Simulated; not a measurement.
# C4H6FNSi: molecular dynamics, part 2 of 2

Aim: follow the molecule's vibrations and see whether its bonds hold. The start is relaxed first. Runs: 150 steps of 0.5 fs at constant energy, with velocities drawn for 300 K; 150 steps of 1 fs under a Nosé-Hoover thermostat at 1000 K. SMILES of the start: C=C=C(F)C1N[SiH2]1.

RKS B3LYP/STO-3G. Earlier steps stand in the parts before.

## 7. Snapshots as a file

Extended XYZ, with forces in eV/Å:

```xyz
13
time_fs=9.5 T=119 dE=0.2586
C    -0.198   -2.969   -0.204   -0.461    0.220    0.236
C    -0.357   -1.665   -0.066   -1.065   -0.350   -0.523
C    -0.619   -0.360    0.019    0.715   -0.963   -0.234
F    -1.794    0.274   -0.364   -0.107   -0.347    0.066
C     0.423    0.593    0.544   -0.564    1.133    0.234
N    -0.258    1.974    1.002   -0.646   -0.310    0.063
Si    0.837    2.113   -0.401    1.448    0.968   -0.936
H    -0.441   -3.675    0.622    0.182    0.203   -0.288
H     0.073   -3.447   -1.167    0.257    0.158    0.266
H     1.032    0.105    1.310    0.469    0.264    0.112
H    -1.247    1.847    0.567    0.244   -0.172    0.273
H     0.517    2.344   -1.824   -0.280   -0.388    0.727
H     2.026    2.896   -0.082   -0.192   -0.415    0.005
13
time_fs=19.0 T=166 dE=0.1909
C    -0.194   -2.937   -0.202    0.487   -1.879   -0.068
C    -0.367   -1.661   -0.064   -1.083    0.057   -0.291
C    -0.611   -0.379    0.012   -0.144    1.537    0.104
F    -1.808    0.289   -0.365    0.864   -0.938    0.396
C     0.408    0.614    0.553    0.012    0.409   -0.182
N    -0.266    1.952    1.001   -0.862   -0.110    0.286
Si    0.850    2.102   -0.408   -0.013    0.402   -0.350
H    -0.353   -3.677    0.621   -0.044    0.409   -0.419
H     0.173   -3.379   -1.155   -0.025    0.102    0.352
H     1.141    0.227    1.260    0.052   -0.434    0.359
H    -1.278    1.749    0.643    0.583    0.335   -0.099
H     0.399    2.212   -1.788    0.128    0.096    0.270
H     2.040    2.803    0.011    0.045    0.014   -0.358
13
time_fs=28.0 T=166 dE=0.1928
C    -0.171   -2.957   -0.209    0.137    0.296    0.732
C    -0.441   -1.664   -0.084    0.135   -0.127   -0.118
C    -0.605   -0.338    0.007    0.275   -1.784    0.021
F    -1.794    0.272   -0.352   -0.285    0.301   -0.110
C     0.409    0.647    0.572   -0.419   -0.808   -0.702
N    -0.287    1.935    1.020   -0.737    1.152   -0.407
Si    0.865    2.103   -0.418   -0.519    0.095    1.019
H    -0.349   -3.687    0.643    0.125    0.663   -1.057
H     0.351   -3.349   -1.115   -0.414   -0.025    0.438
H     1.113    0.212    1.266    0.385   -0.328    0.688
H    -1.287    1.786    0.553    1.131    0.050    0.412
H     0.303    2.151   -1.714   -0.122    0.204   -0.810
H     2.112    2.730   -0.126    0.309    0.312   -0.105
13
time_fs=37.5 T=119 dE=0.2588
C    -0.137   -2.927   -0.203   -0.231   -2.391    0.436
C    -0.508   -1.683   -0.113    0.948    0.043    0.128
C    -0.595   -0.376    0.004   -0.748    0.599    0.126
F    -1.784    0.262   -0.343   -0.090    0.436   -0.225
C     0.417    0.620    0.586   -0.866    0.463   -0.630
N    -0.294    1.976    1.033   -0.459   -0.164   -1.492
Si    0.869    2.112   -0.416   -0.220   -0.239    0.374
H    -0.415   -3.715    0.571    0.349    1.019   -0.646
H     0.402   -3.384   -1.065   -0.275    0.456    0.141
H     1.011    0.183    1.374    0.816   -0.231    0.500
H    -1.247    1.813    0.457    0.978    0.145    0.878
H     0.297    2.205   -1.738   -0.082   -0.116    0.001
H     2.167    2.751   -0.381   -0.121   -0.019    0.410
13
time_fs=47.0 T=115 dE=0.2652
C    -0.119   -2.952   -0.201   -0.615   -1.000    0.263
C    -0.510   -1.706   -0.132    0.682    0.564    0.417
C    -0.626   -0.396    0.011    0.308    0.385    0.484
F    -1.782    0.272   -0.343   -0.505    0.383   -0.245
C     0.407    0.600    0.602   -0.910    1.568   -1.203
N    -0.265    2.017    1.000   -1.117   -1.019    0.009
Si    0.865    2.114   -0.404   -0.046   -0.504   -1.119
H    -0.414   -3.691    0.613    0.656    0.571   -1.084
H     0.392   -3.305   -1.126   -0.164   -0.368    0.541
H     1.075    0.234    1.365    0.475   -0.536    0.624
H    -1.275    1.851    0.547    1.348    0.223    0.396
H     0.260    2.194   -1.748    0.367   -0.068    0.622
H     2.157    2.796   -0.337   -0.479   -0.198    0.295
13
time_fs=56.0 T=133 dE=0.2388
C    -0.128   -2.986   -0.218    0.081   -0.540    0.891
C    -0.462   -1.706   -0.126    0.272    0.114    0.279
C    -0.647   -0.385    0.042    0.319   -0.240   -0.291
F    -1.798    0.294   -0.353   -0.124   -0.345    0.075
C     0.381    0.643    0.593   -0.729   -0.645   -0.984
N    -0.230    2.014    0.987   -2.086    0.019    0.777
Si    0.858    2.099   -0.406    0.499    0.079   -0.791
H    -0.232   -3.776    0.598   -0.308    1.253   -0.616
H     0.374   -3.448   -1.088   -0.118    0.450   -0.253
H     1.067    0.201    1.294    0.590   -0.259    0.906
H    -1.262    1.927    0.593    1.188   -0.123    0.428
H     0.294    2.164   -1.732    0.189    0.179   -0.112
H     2.054    2.823   -0.076    0.227    0.059   -0.310
13
time_fs=65.5 T=130 dE=0.2440
C    -0.134   -2.986   -0.231   -0.339    0.562    1.466
C    -0.396   -1.695   -0.103   -0.675    0.643   -0.202
C    -0.652   -0.389    0.055   -0.102    0.051   -0.628
F    -1.818    0.302   -0.360    0.511   -1.056    0.370
C     0.356    0.634    0.574   -0.033    0.109   -0.142
N    -0.238    2.007    1.024   -1.660   -0.072   -0.754
Si    0.866    2.088   -0.425   -0.079    0.125    1.003
H    -0.289   -3.654    0.671    0.151    0.235   -1.226
H     0.283   -3.393   -1.161    0.115   -0.348    0.042
H     1.011    0.239    1.333    0.774   -0.522    0.555
H    -1.273    1.900    0.636    1.108    0.145    0.304
H     0.447    2.250   -1.769   -0.350    0.044   -0.640
H     2.023    2.825   -0.041    0.580    0.083   -0.149
13
time_fs=75.0 T=144 dE=0.2234
C    -0.143   -2.931   -0.220   -0.476   -1.674    0.712
C    -0.372   -1.656   -0.092   -0.857   -0.423   -0.278
C    -0.657   -0.380    0.032    0.860    0.963    0.379
F    -1.821    0.267   -0.353   -0.272   -0.362   -0.066
C     0.366    0.608    0.586   -0.542    1.445   -0.898
N    -0.273    2.000    1.042   -0.067   -0.222   -1.080
Si    0.876    2.089   -0.431   -0.259    0.009    0.938
H    -0.403   -3.717    0.547    0.212    0.920   -0.303
H     0.223   -3.402   -1.134    0.434    0.107   -0.498
H     1.053    0.188    1.306    0.458   -0.329    0.574
H    -1.294    1.893    0.620    1.072   -0.011    0.170
H     0.481    2.314   -1.807   -0.326   -0.252    0.157
H     2.158    2.730   -0.192   -0.241   -0.172    0.195
```

On run 1: The temperature starts at 300 K and averages 143 K in the second half, where it ranges from 84 to 203 K. About half is expected from a start at a minimum: kinetic energy passes into potential energy until both shares match. The total energy strays from its start by at most 0.20 meV/atom, 1.2 % of the mean kinetic energy, which is good for a step of 0.5 fs. The bonds all hold.

## 8. Run 2

150 steps of 1 fs under a Nosé-Hoover thermostat at 1000 K, starting from the last frame of an earlier run, with new velocities.

input.yaml reads:

```yaml
crystal:
  periodic: [false, false, false]
  atoms:
    - { symbol: C, position_ang: [-0.143528, -2.931399, -0.22016] }
    - { symbol: C, position_ang: [-0.371613, -1.656155, -0.091755] }
    - { symbol: C, position_ang: [-0.657028, -0.380235, 0.031647] }
    - { symbol: F, position_ang: [-1.82081, 0.266507, -0.352892] }
    - { symbol: C, position_ang: [0.365551, 0.608372, 0.585831] }
    - { symbol: "N", position_ang: [-0.272768, 1.999757, 1.042024] }
    - { symbol: Si, position_ang: [0.876449, 2.089009, -0.430726] }
    - { symbol: H, position_ang: [-0.402807, -3.716727, 0.547257] }
    - { symbol: H, position_ang: [0.223157, -3.402522, -1.133765] }
    - { symbol: H, position_ang: [1.053301, 0.188294, 1.306361] }
    - { symbol: H, position_ang: [-1.293729, 1.893279, 0.620143] }
    - { symbol: H, position_ang: [0.48088, 2.313674, -1.806603] }
    - { symbol: H, position_ang: [2.157996, 2.730062, -0.192399] }
basis:
  gaussian: { orbitals: STO-3G }
hamiltonian:
  xc: b3lyp
md:
  timestep: 1.0
  n_steps: 150
  ensemble: nvt_nose_hoover
  temperature: 1000.0
  initial_velocities: maxwell_boltzmann
  seed: 334629
scf:
  lower_state_search: "off"
```

Launch:

```console
$ dft run input.yaml --threads 1 --pin off --max-ram 2048MiB --backend cpu --events-out ev --progress --plain --runs-dir out
```

Log (excerpt; [...] marks lines left out):

```text
Warning: RAYON_NUM_THREADS=1 ignored (pool sized by the plan → 1); use --threads N
[...]
Functional definition: B3LYP
[...]
664 factors; integrals over basis functions are off by at most 1.1e-5 eV
[...]
mean field -16124.30601390 eV, -592.5573165636 hartree, gradient 3.8e-6 eV, S^2 0.000000; 0 other end points of the search recorded, 0 dependent functions left out
[...]
reference -16124.30623744 eV, -592.5573247786 hartree; 30, 30 occupied and 15, 15 virtual orbitals, 664 factors
md step     0: t =     0.00 fs  T =  1000.0 K  F+E_penalty+E_count = -16124.30601390 eV  E_kin = 1.421860 eV  conserved = -16122.88415391 eV  (16 SCF iters)
[...]
md step    18: t =    18.00 fs  T =   541.6 K  F+E_penalty+E_count = -16123.62357043 eV  E_kin = 0.770120 eV  conserved = -16122.86309765 eV  (21 SCF iters)
[...]
md step    36: t =    36.00 fs  T =   463.8 K  F+E_penalty+E_count = -16123.48578923 eV  E_kin = 0.659452 eV  conserved = -16122.87090969 eV  (21 SCF iters)
[...]
md step    54: t =    54.00 fs  T =   393.4 K  F+E_penalty+E_count = -16123.32454447 eV  E_kin = 0.559326 eV  conserved = -16122.86714642 eV  (21 SCF iters)
[...]
md step    72: t =    72.00 fs  T =   538.8 K  F+E_penalty+E_count = -16123.43132728 eV  E_kin = 0.766110 eV  conserved = -16122.85728051 eV  (21 SCF iters)
md step    73: t =    73.00 fs  T =   611.5 K  F+E_penalty+E_count = -16123.53184393 eV  E_kin = 0.869423 eV  conserved = -16122.85956707 eV  (21 SCF iters)
```

## 9. The output, continued: dynamics from the last frame of an earlier run

The log, continued (excerpt; [...] marks lines left out):

```text
md step    74: t =    74.00 fs  T =   774.8 K  F+E_penalty+E_count = -16123.77569836 eV  E_kin = 1.101596 eV  conserved = -16122.87744799 eV  (20 SCF iters)
[...]
md step    93: t =    93.00 fs  T =   736.8 K  F+E_penalty+E_count = -16123.59176930 eV  E_kin = 1.047688 eV  conserved = -16122.86606648 eV  (21 SCF iters)
[...]
md step   112: t =   112.00 fs  T =   560.4 K  F+E_penalty+E_count = -16123.19882063 eV  E_kin = 0.796876 eV  conserved = -16122.86057746 eV  (21 SCF iters)
[...]
md step   131: t =   131.00 fs  T =   639.9 K  F+E_penalty+E_count = -16123.18070405 eV  E_kin = 0.909908 eV  conserved = -16122.85529103 eV  (20 SCF iters)
[...]
md step   149: t =   149.00 fs  T =   976.9 K  F+E_penalty+E_count = -16123.57741304 eV  E_kin = 1.389033 eV  conserved = -16122.86993981 eV  (21 SCF iters)
[...]
Atom 5 at    -0.409487     2.187586     0.666205 Å, force     0.980232    -0.641174     1.561287 eV/Å
Atom 6 at     1.050652     1.988343    -0.398605 Å, force    -1.706901    -1.467087     1.457704 eV/Å
Atom 7 at    -0.170452    -3.819353     0.122611 Å, force    -0.074834     1.349048     0.055874 eV/Å
Atom 8 at     0.438859    -3.057818    -1.454671 Å, force    -0.613936     0.272034     1.147040 eV/Å
Atom 9 at     0.870342     0.462300     1.653738 Å, force    -1.525831     0.774291    -1.538080 eV/Å
Atom 10 at    -1.207000     1.957374     0.017271 Å, force    -0.962006    -0.210540    -0.537150 eV/Å
Atom 11 at     0.672381     1.993339    -1.723949 Å, force     0.179505     0.080237    -2.029343 eV/Å
Atom 12 at     2.195946     2.508422     0.177640 Å, force     1.533792     0.918581     0.150851 eV/Å
Dipole moment:     0.386743    -0.085047    -0.419892 e Å
Checks for a lower state left out: stability, starts, cluster_reference, orbital_swaps, neighbouring_geometries, increment
```

Run time: 6.5 min. Hardware: 1 thread of Arm Neoverse V1, shared host; peak memory 0.1 GiB.

## 10. The trajectory

One step in 6; energies are changes from step 0:

```tsv
time (fs)	T (K)	potential energy change (meV/atom)	conserved energy change (meV/atom)
0.0	1000	0.0	0.00
6.0	566	48.1	0.56
12.0	582	46.6	0.65
18.0	542	52.5	1.62
24.0	494	57.8	1.15
30.0	751	30.1	0.58
36.0	464	63.1	1.02
42.0	460	65.4	1.83
48.0	664	44.7	1.73
54.0	393	75.5	1.31
60.0	786	34.1	0.90
66.0	566	61.5	1.55
72.0	539	67.3	2.07
78.0	705	51.1	1.07
84.0	592	65.5	0.35
90.0	738	52.7	0.97
96.0	696	61.4	1.54
102.0	551	80.5	1.94
108.0	888	45.9	0.56
114.0	543	87.1	1.01
120.0	742	68.4	1.53
126.0	854	60.3	1.85
132.0	666	84.0	2.12
138.0	717	80.6	1.51
144.0	639	91.7	1.79
150.0	1014	52.8	1.42
```

time (fs), T (K) and a bar:
```
      0.0       1000 ############################
      7.0        524 #####
     13.0        623 ##########
     20.0        613 #########
     26.0        703 ##############
     33.0        636 ##########
     39.0        509 ####
     46.0        805 ###################
     52.0        424 
     59.0        797 ##################
     65.0        718 ##############
     72.0        539 ######
     78.0        705 ##############
     85.0        513 ####
     91.0        676 ############
     98.0        621 ##########
    104.0        739 ###############
    111.0        611 #########
    117.0        462 ##
    124.0       1034 ##############################
    130.0        688 #############
    137.0        738 ###############
    143.0        621 ##########
    150.0       1014 #############################
```

Maxima of the velocity power spectrum (cm⁻¹, relative height; resolution about 440 cm⁻¹): 560 (87), 1110 (100), 2670 (40), 3390 (37).

## 11. Snapshots as a file

Extended XYZ, with forces in eV/Å:

```xyz
13
time_fs=19.0 T=590 dE=0.6038
C    -0.055   -2.983   -0.222   -0.433    1.718    0.740
C    -0.453   -1.703   -0.218   -0.447   -0.182    1.240
C    -0.733   -0.412    0.102    2.433   -0.689   -0.224
F    -1.830    0.336   -0.258   -1.083   -0.496   -0.409
C     0.351    0.594    0.603   -1.639    1.789   -2.527
N    -0.300    2.032    0.895   -1.365   -0.516    0.768
Si    0.905    2.093   -0.409    0.120   -1.101   -1.097
H    -0.098   -3.765    0.570   -0.521    0.762    0.045
H     0.514   -3.320   -1.059    0.649   -0.638   -1.425
H     1.152    0.300    1.230    0.621   -0.944    1.706
H    -1.258    1.878    0.359    0.926   -0.124    0.706
H     0.526    2.227   -1.860    0.583    0.078    1.267
H     2.131    2.537    0.219    0.157    0.341   -0.789
13
time_fs=38.0 T=467 dE=0.8214
C     0.022   -2.875   -0.268   -2.910    2.523    2.801
C    -0.562   -1.663   -0.168    2.737   -0.337   -0.875
C    -0.636   -0.332   -0.033   -1.495   -1.689    0.032
F    -1.893    0.252   -0.181   -0.261    0.476   -0.435
C     0.345    0.650    0.595   -1.008    0.020   -0.826
N    -0.376    1.982    0.886   -0.214    1.441   -1.322
Si    0.984    2.039   -0.390   -1.476    0.621   -0.497
H    -0.176   -3.470    0.625    0.400   -0.841    0.259
H     0.430   -3.392   -1.082    0.946   -0.709   -2.144
H     0.666    0.319    1.539    1.731   -1.196    1.610
H    -1.347    1.841    0.359    1.226    0.019    0.340
H     0.610    2.103   -1.782   -0.414   -0.526   -0.005
H     2.130    2.876   -0.396    0.739    0.198    1.061
13
time_fs=56.0 T=497 dE=0.8399
C    -0.049   -2.852   -0.272    0.023    2.139    0.490
C    -0.339   -1.576   -0.154   -1.577   -0.851    0.454
C    -0.701   -0.324   -0.015   -0.001    0.623    0.927
F    -2.010    0.202   -0.188    1.481   -0.251    0.117
C     0.334    0.614    0.641   -0.851    1.709   -2.041
N    -0.305    2.073    0.819   -1.886   -1.421    0.956
Si    0.978    2.012   -0.386    0.759   -0.971   -1.835
H     0.090   -3.536    0.550   -0.232   -0.772    0.438
H     0.249   -3.055   -1.258    0.971   -1.801   -1.992
H     0.901    0.087    1.379    0.488    0.032    1.435
H    -1.239    1.780    0.322    0.277    0.824    0.395
H     0.662    1.716   -1.861    0.749    0.973    1.615
H     2.123    2.710    0.217   -0.201   -0.233   -0.959
13
time_fs=75.0 T=865 dE=0.4001
C    -0.014   -2.856   -0.367   -1.136    0.270    1.054
C    -0.350   -1.610   -0.178   -0.155    0.721   -0.002
C    -0.749   -0.397    0.170    0.946    1.185   -0.307
F    -1.968    0.130   -0.190   -0.752   -0.045   -0.170
C     0.194    0.746    0.642    0.591   -1.864   -0.520
N    -0.334    2.140    0.873    0.020    1.718   -0.871
Si    1.033    1.986   -0.432   -1.433    0.036    1.641
H    -0.392   -3.531    0.416    0.667   -0.829   -0.234
H     0.430   -3.204   -1.285    0.438   -0.678   -0.594
H     0.874    0.487    1.460   -0.100   -0.529    0.419
H    -1.266    2.180    0.303    0.583   -0.328    0.183
H     0.865    2.292   -1.791   -0.590   -0.087   -1.075
H     2.310    2.361    0.009    0.922    0.430    0.475
13
time_fs=94.0 T=814 dE=0.6020
C    -0.032   -2.915   -0.445   -0.259    0.763    1.499
C    -0.429   -1.673   -0.148    0.857    0.783    0.117
C    -0.731   -0.378    0.157    0.917   -1.465   -0.659
F    -1.988    0.056   -0.202   -0.429    0.668    0.097
C     0.252    0.736    0.712   -1.815    0.693    0.038
N    -0.266    2.318    0.798   -0.394   -1.065    0.747
Si    1.025    1.994   -0.381    1.624    0.754   -2.536
H    -0.154   -3.710    0.359    0.222    0.527   -1.214
H     0.526   -3.182   -1.377   -0.571    0.041    0.484
H     0.628    0.510    1.729    0.341   -0.166   -0.476
H    -1.165    2.401    0.199    0.227   -0.508    0.250
H     0.465    2.091   -1.810    1.026   -0.412    1.634
H     2.447    2.548   -0.244   -1.746   -0.613    0.020
13
time_fs=112.0 T=560 dE=1.1072
C    -0.065   -2.864   -0.427    0.271   -0.387   -2.584
C    -0.337   -1.622   -0.032   -0.472    0.111    0.096
C    -0.705   -0.308    0.046    0.572   -1.809    0.927
F    -2.017    0.038   -0.197   -0.304    0.352   -0.079
C     0.162    0.767    0.743    2.840   -0.579    0.041
N    -0.270    2.244    0.813   -0.122   -0.913    0.004
Si    1.055    1.985   -0.417   -1.732   -0.409    3.525
H     0.024   -3.885    0.109   -0.408    2.058   -0.295
H     0.088   -2.982   -1.601    0.064   -0.019    2.515
H     0.745    0.264    1.588   -1.038    1.232   -0.545
H    -1.276    2.192    0.487   -0.404    0.393   -0.558
H     0.856    1.422   -1.635   -0.220   -0.177   -2.875
H     2.107    2.843   -0.025    0.953    0.148   -0.172
13
time_fs=131.0 T=640 dE=1.1253
C    -0.093   -2.710   -0.475    1.021   -5.769    0.051
C    -0.313   -1.546   -0.007   -0.298    0.333   -1.218
C    -0.693   -0.325    0.155   -0.156    1.609    0.594
F    -1.996    0.052   -0.177    0.520    0.544    0.189
C     0.289    0.728    0.664   -1.649   -1.284    2.978
N    -0.393    2.132    0.757    0.748    1.099   -0.532
Si    1.029    1.936   -0.395    3.205    2.852   -2.463
H    -0.294   -3.558    0.284    0.535    0.723   -1.409
H     0.358   -3.104   -1.474   -0.954    1.298    1.625
H     0.685    0.540    1.730   -0.040   -0.301   -1.908
H    -1.208    1.977    0.077   -0.478    0.105   -0.073
H     0.988    2.210   -1.917   -0.632   -0.994    1.916
H     2.461    2.354   -0.079   -1.821   -0.215    0.251
13
time_fs=150.0 T=1014 dE=0.6862
C    -0.049   -2.843   -0.440    1.455   -3.803   -2.333
C    -0.394   -1.641   -0.167   -0.345    0.556    1.254
C    -0.711   -0.449    0.267   -0.938    4.010   -1.111
F    -1.937    0.176   -0.133    0.740   -0.989    0.420
C     0.235    0.730    0.707    1.277   -0.850    1.502
N    -0.409    2.188    0.666    0.980   -0.641    1.561
Si    1.051    1.988   -0.399   -1.707   -1.467    1.458
H    -0.171   -3.819    0.123   -0.075    1.349    0.056
H     0.439   -3.058   -1.455   -0.614    0.272    1.147
H     0.870    0.462    1.654   -1.526    0.774   -1.538
H    -1.207    1.957    0.017   -0.962   -0.210   -0.537
H     0.672    1.993   -1.724    0.179    0.080   -2.029
H     2.196    2.508    0.178    1.534    0.919    0.151
```

On run 2: Against a set 1000 K the second half averages 701 K with a spread of 137 K; 69 meV/atom has gone into potential energy, and a thermostat that acts over some 100 fs has not made it up in 150 fs. The conserved energy strays from its start by at most 2.45 meV/atom, 3.4 % of the mean kinetic energy, fair for a step of 1 fs. The bonds all hold.

## 12. Outcome

What follows sums up all 2 parts.

```
                                     quantity                                    value
                      relaxation of the start                 16 moves, 2.789 eV lower
                                run 1: length                      150 steps of 0.5 fs
      run 1: temperature, first and last step                            300 and 144 K
              run 1: temperature, second half             mean 143 K, from 84 to 203 K
         run 1: potential energy, second half  +17 meV/atom from this run's first step
    run 1: largest change of the total energy                            0.20 meV/atom
                run 1: bonds formed or broken                                        0
                                run 2: length                        150 steps of 1 fs
      run 2: temperature, first and last step                          1000 and 1014 K
              run 2: temperature, second half           mean 701 K, from 421 to 1034 K
         run 2: potential energy, second half  +69 meV/atom from this run's first step
run 2: largest change of the conserved energy                            2.45 meV/atom
                run 2: bonds formed or broken                                        0
```

Mean temperatures of the second halves: 143 K, 701 K. No bond formed or broke in any run. 150 fs on 13 atoms is far too short and small for converged averages. The nuclei move classically, without zero-point motion, which matters most for hydrogen. The basis is very small, so the numbers are rough.
